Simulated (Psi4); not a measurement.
# One shape, several levels: CH4BeO (BeMe(OH))

Aim: a comparison of 4 runs (HF/def2-SVP, PBE0/def2-SVP, CEPA(3)/6-31+G*, CC2/def2-SVPD) of CH4BeO (BeMe(OH)). 

Program for the calculation: Psi4 1.11.

2 further runs of the same task are left out: 2 set aside as unsound or not needed.

### Step 1. The structure to begin with

CH4BeO has 7 atoms, charge 0, and is taken as a singlet. As SMILES, `[CH3][Be][OH]`. Geometry: a GFN2-xTB relaxation, a rough one for these elements and not checked as a minimum.

Bond lengths: Be1–C2 1.729 Å, Be1–O6 1.373 Å, C2–H3 1.088 Å, C2–H4 1.087 Å, C2–H5 1.087 Å, O6–H7 0.941 Å. Angles: C2–Be1–O6 175.7°, Be1–C2–H3 113.0°, Be1–C2–H4 112.4°, Be1–C2–H5 115.5°, Be1–O6–H7 170.7°, H3–C2–H4 105.0°, H3–C2–H5 105.0°, H4–C2–H5 105.1°.

### Step 2. Energy and forces at HF/def2-SVP (run 1)

calc.py

```python
import psi4

psi4.set_memory('1600 MB')
psi4.set_num_threads(1)
psi4.set_output_file('psi4.out', False)

m = psi4.geometry("""
0 1
Be    -0.006280    -0.015230    -0.652640
C     -0.078510     0.117290     1.069890
H      0.901910     0.084180     1.539690
H     -0.636430    -0.696800     1.525740
H     -0.541080     1.024400     1.449840
O      0.080980    -0.219140    -2.007930
H      0.279410    -0.294690    -2.924590
symmetry c1
""")

psi4.set_options({
    'puream': True,
    'e_convergence': 1e-09,
    'd_convergence': 1e-08,
    'scf_type': 'pk',
})

e_tot, wfn = psi4.gradient("hf/def2-SVP", molecule=m, return_wfn=True)
print('gradient / Eh bohr^-1')
print(e_tot.np.round(6))
print(f'energy = {wfn.energy():.10f} Eh')
```

The run is started by

```console
python calc.py
```

psi4.out:

```text
[...]
  Running in c1 symmetry.
[...]
  Nuclear repulsion =   50.224542105383094
[...]
  Multiplicity = 1
[...]
  Nalpha       = 11
  Nbeta        = 11
[...]
    Number of basis functions: 57
[...]
   @RHF iter   1:  -129.47657852784187   -9.58940e-01   1.09838e-02 ADIIS/DIIS
[...]
   @RHF iter  10:  -129.65523530412023   -1.38130e-11   9.00147e-09 DIIS
[...]
    Orbital Energies [Eh]
    ---------------------
    Doubly Occupied:
       1A    -20.530075     2A    -11.178546     3A     -4.658107
       4A     -1.289434     5A     -0.892941     6A     -0.725488
       7A     -0.522645     8A     -0.522182     9A     -0.501865
      10A     -0.501178    11A     -0.428312
[...]
  @RHF Final Energy:  -129.65523530412023
   => Energetics <=
    Nuclear Repulsion Energy =             50.2245421053830938
    One-Electron Energy =                -276.2580063900440450
    Two-Electron Energy =                  96.3782289805407402
    Total Energy =                       -129.6552353041202252
[...]
 Multipole Moments:
 ------------------------------------------------------------------------------------
     Multipole            Electronic (a.u.)      Nuclear  (a.u.)        Total (a.u.)
 ------------------------------------------------------------------------------------
 L = 1.  Multiply by 2.5417464519 to convert [e a0] to [Debye]
 Dipole X            :          0.1375702           -0.0105161            0.1270541
 Dipole Y            :         -0.2475064            0.2676268            0.0201204
 Dipole Z            :         -4.2376014            3.7119995           -0.5256020
 Magnitude           :                                                    0.5411146
[...]
  -Total Gradient:
     Atom            X                  Y                   Z
    ------   -----------------  -----------------  -----------------
       1        0.000556981096    -0.001178575105    -0.030285830753
       2       -0.000324296934    -0.000160607895     0.008712495947
       3       -0.007748481216     0.000573194426     0.001061998577
       4        0.004393339567     0.006728312758     0.000641492553
       5        0.003665625056    -0.006957370564     0.002352605944
       6       -0.003057779807     0.001881504991     0.027791848811
       7        0.002514612239    -0.000886458610    -0.010274611080
[...]
```

Standard output:

```text
gradient / Eh bohr^-1
[[ 0.000557 -0.001179 -0.030286]
 [-0.000324 -0.000161  0.008712]
 [-0.007748  0.000573  0.001062]
 [ 0.004393  0.006728  0.000641]
 [ 0.003666 -0.006957  0.002353]
 [-0.003058  0.001882  0.027792]
 [ 0.002515 -0.000886 -0.010275]]
energy = -129.6552353041 Eh
```

It took 1.9 s on 1 thread of INTEL XEON PLATINUM 8581C at 2.10GHz (Emerald Rapids), shared host; peak memory 0.2 GiB.

### Step 3. A single-point energy at PBE0/def2-SVP (run 2)

ch4beo.dat

```
memory 1.6 GB

molecule m {
  0 1
  Be    -0.006280    -0.015230    -0.652640
  C     -0.078510     0.117290     1.069890
  H      0.901910     0.084180     1.539690
  H     -0.636430    -0.696800     1.525740
  H     -0.541080     1.024400     1.449840
  O      0.080980    -0.219140    -2.007930
  H      0.279410    -0.294690    -2.924590
  symmetry c1
  no_reorient
  no_com
}

set basis def2-SVP
set puream true
set e_convergence 1e-09
set d_convergence 1e-08
set scf_type pk
set dft_radial_points 99
set dft_spherical_points 590

e, wfn = energy("pbe0", return_wfn=True)
```

The run is started by

```console
psi4 -i ch4beo.dat -o ch4beo.out -n 1
```

ch4beo.out:

```text
[...]
  Running in c1 symmetry.
[...]
  Nuclear repulsion =   50.224542105383094
[...]
  Multiplicity = 1
[...]
  Nalpha       = 11
  Nbeta        = 11
[...]
    Number of basis functions: 57
[...]
   @RKS iter   1:  -129.85206721578834   -3.91470e-01   1.71682e-02 ADIIS/DIIS
[...]
   @RKS iter  10:  -130.28051625030392   -5.68434e-13   3.18328e-09 DIIS
[...]
    Orbital Energies [Eh]
    ---------------------
    Doubly Occupied:
       1A    -19.194185     2A    -10.184485     3A     -4.034761
       4A     -0.989576     5A     -0.670993     6A     -0.552843
       7A     -0.381495     8A     -0.381036     9A     -0.343563
      10A     -0.343012    11A     -0.304477
[...]
  @RKS Final Energy:  -130.28051625030392
   => Energetics <=
    Nuclear Repulsion Energy =             50.2245421053830938
    One-Electron Energy =                -276.3497178123139975
    Two-Electron Energy =                 109.7082380466167422
    DFT Exchange-Correlation Energy =     -13.8635785899897321
    Empirical Dispersion Energy =           0.0000000000000000
    VV10 Nonlocal Energy =                  0.0000000000000000
    Total Energy =                       -130.2805162503039185
[...]
 Multipole Moments:
 ------------------------------------------------------------------------------------
     Multipole            Electronic (a.u.)      Nuclear  (a.u.)        Total (a.u.)
 ------------------------------------------------------------------------------------
 L = 1.  Multiply by 2.5417464519 to convert [e a0] to [Debye]
 Dipole X            :         -0.1676760            0.2937957            0.1261198
 Dipole Y            :          1.8740583           -1.8768949           -0.0028365
 Dipole Z            :         19.5866041          -20.1520016           -0.5653975
 Magnitude           :                                                    0.5793000
[...]
```

Run time: 8.1 s. Hardware: 1 thread of INTEL XEON PLATINUM 8581C at 2.10GHz (Emerald Rapids), shared host; peak memory 0.76 GiB.

Run 3 isn't shown in full; the table further down has it.

### Step 4. The energy at CC2/def2-SVPD (run 4)

input.json

```json
{
 "schema_name": "qcschema_input",
 "schema_version": 1,
 "molecule": {
  "schema_name": "qcschema_molecule",
  "schema_version": 2,
  "symbols": ["Be", "C", "H", "H", "H", "O", "H"],
  "geometry": [-0.01186748, -0.02878053, -1.23331086, -0.1483624, 0.22164598, 2.02179908, 1.70436289, 0.15907715, 2.90959242, -1.2026784, -1.31676116, 2.88323074, -1.02249301, 1.93583544, 2.73980052, 0.15303002, -0.41411458, -3.79443778, 0.52800838, -0.55688339, -5.52667413],
  "molecular_charge": 0,
  "molecular_multiplicity": 1
 },
 "driver": "energy",
 "model": {
  "method": "cc2",
  "basis": "def2-SVPD"
 },
 "keywords": {
  "reference": "rhf",
  "scf_type": "pk"
 }
}
```

The run is started by

```console
psi4 --qcschema input.json -n 1 --memory 1600MB
```

stdout:

```text
[...]
  Running in c1 symmetry.
[...]
  Nuclear repulsion =   50.224542122541862
[...]
  Multiplicity = 1
[...]
  Nalpha       = 11
  Nbeta        = 11
[...]
    Number of basis functions: 87
[...]
   @RHF iter   1:  -129.46746137995135   -9.98815e-01   7.70166e-03 ADIIS/DIIS
[...]
   @RHF iter  10:  -129.66712730313893   -2.41585e-11   7.81834e-09 DIIS
[...]
    Orbital Energies [Eh]
    ---------------------
    Doubly Occupied:
       1A    -20.539117     2A    -11.181162     3A     -4.656293
       4A     -1.296237     5A     -0.895713     6A     -0.734089
       7A     -0.525459     8A     -0.524994     9A     -0.507042
      10A     -0.506367    11A     -0.429924
[...]
  @RHF Final Energy:  -129.66712730313893
   => Energetics <=
    Nuclear Repulsion Energy =             50.2245421225418625
    One-Electron Energy =                -276.1905429055767058
    Two-Electron Energy =                  96.2988734798959172
    Total Energy =                       -129.6671273031389262
[...]
 Multipole Moments:
 ------------------------------------------------------------------------------------
     Multipole            Electronic (a.u.)      Nuclear  (a.u.)        Total (a.u.)
 ------------------------------------------------------------------------------------
 L = 1.  Multiply by 2.5417464519 to convert [e a0] to [Debye]
 Dipole X            :          0.1206734           -0.0105161            0.1101574
 Dipole Y            :         -0.2429242            0.2676268            0.0247027
 Dipole Z            :         -4.1881815            3.7119995           -0.4761820
 Magnitude           :                                                    0.4893814
[...]
      * MP2 total energy                      = -130.065925979352926
[...]
```

The result, in JSON:

```text
{
 "driver": "energy",
 "model": {
  "method": "cc2",
  "basis": "def2-SVPD"
 },
 "success": true,
 "return_result": -130.0702565239766,
 "properties": {
  "calcinfo_nbasis": 87,
  "calcinfo_nmo": 87,
  "calcinfo_nalpha": 11,
  "calcinfo_nbeta": 11,
  "calcinfo_natom": 7,
  "nuclear_repulsion_energy": 50.22454212254186,
  "return_energy": -130.0702565239766,
  "scf_one_electron_energy": -276.1905429055767,
  "scf_two_electron_energy": 96.29887347989592,
  "scf_dipole_moment": [0.11015736406908702, 0.024702680788472875, -0.4761820136649],
  "scf_total_energy": -129.66712730313893,
  "scf_iterations": 10,
  "mp2_same_spin_correlation_energy": -0.09698471417269883,
  "mp2_opposite_spin_correlation_energy": -0.3018139620407576,
  "mp2_singles_energy": -5.750785527315067e-26,
  "mp2_doubles_energy": -0.39879867621345644,
  "mp2_correlation_energy": -0.39879867621345644,
  "mp2_total_energy": -130.06592597935293
 }
}
```

Wall time 20 s (1 thread of INTEL XEON PLATINUM 8581C at 2.10GHz (Emerald Rapids), shared host); peak memory 0.7 GiB.

### Step 5. The series

```
run                                                          level      task         integration grid  energy (Eh)  HOMO energy (eV)  LUMO energy (eV)  HOMO–LUMO gap (eV)  wall time
  1                                                    HF/def2-SVP  gradient                        –  -129.655235            -11.65              2.72               14.38      1.9 s
  2                                                  PBE0/def2-SVP    energy  99 radial × 590 angular  -130.280516             -8.29              0.58                8.86      8.1 s
  3  CEPA(3)/6-31+G* (Cholesky decomposition, Cartesian functions)    energy                        –  -130.148115            -11.63              0.90               12.53      4.8 s
  4                                                  CC2/def2-SVPD    energy                        –  -130.070257            -11.70              1.67               13.37       20 s
```

### Step 6. Outcome

```
                                    quantity          value
    run 4: ground-state or mean-field energy  -130.07026 Eh
  run 4: HOMO energy (Hartree–Fock orbitals)      -11.70 eV
  run 4: LUMO energy (Hartree–Fock orbitals)        1.67 eV
run 4: HOMO–LUMO gap (Hartree–Fock orbitals)       13.37 eV
                   run 4: correlation energy     -403.1 mEh
                        run 4: T1 diagnostic          0.013
```

All runs together took 35 s, the longest 20 s.
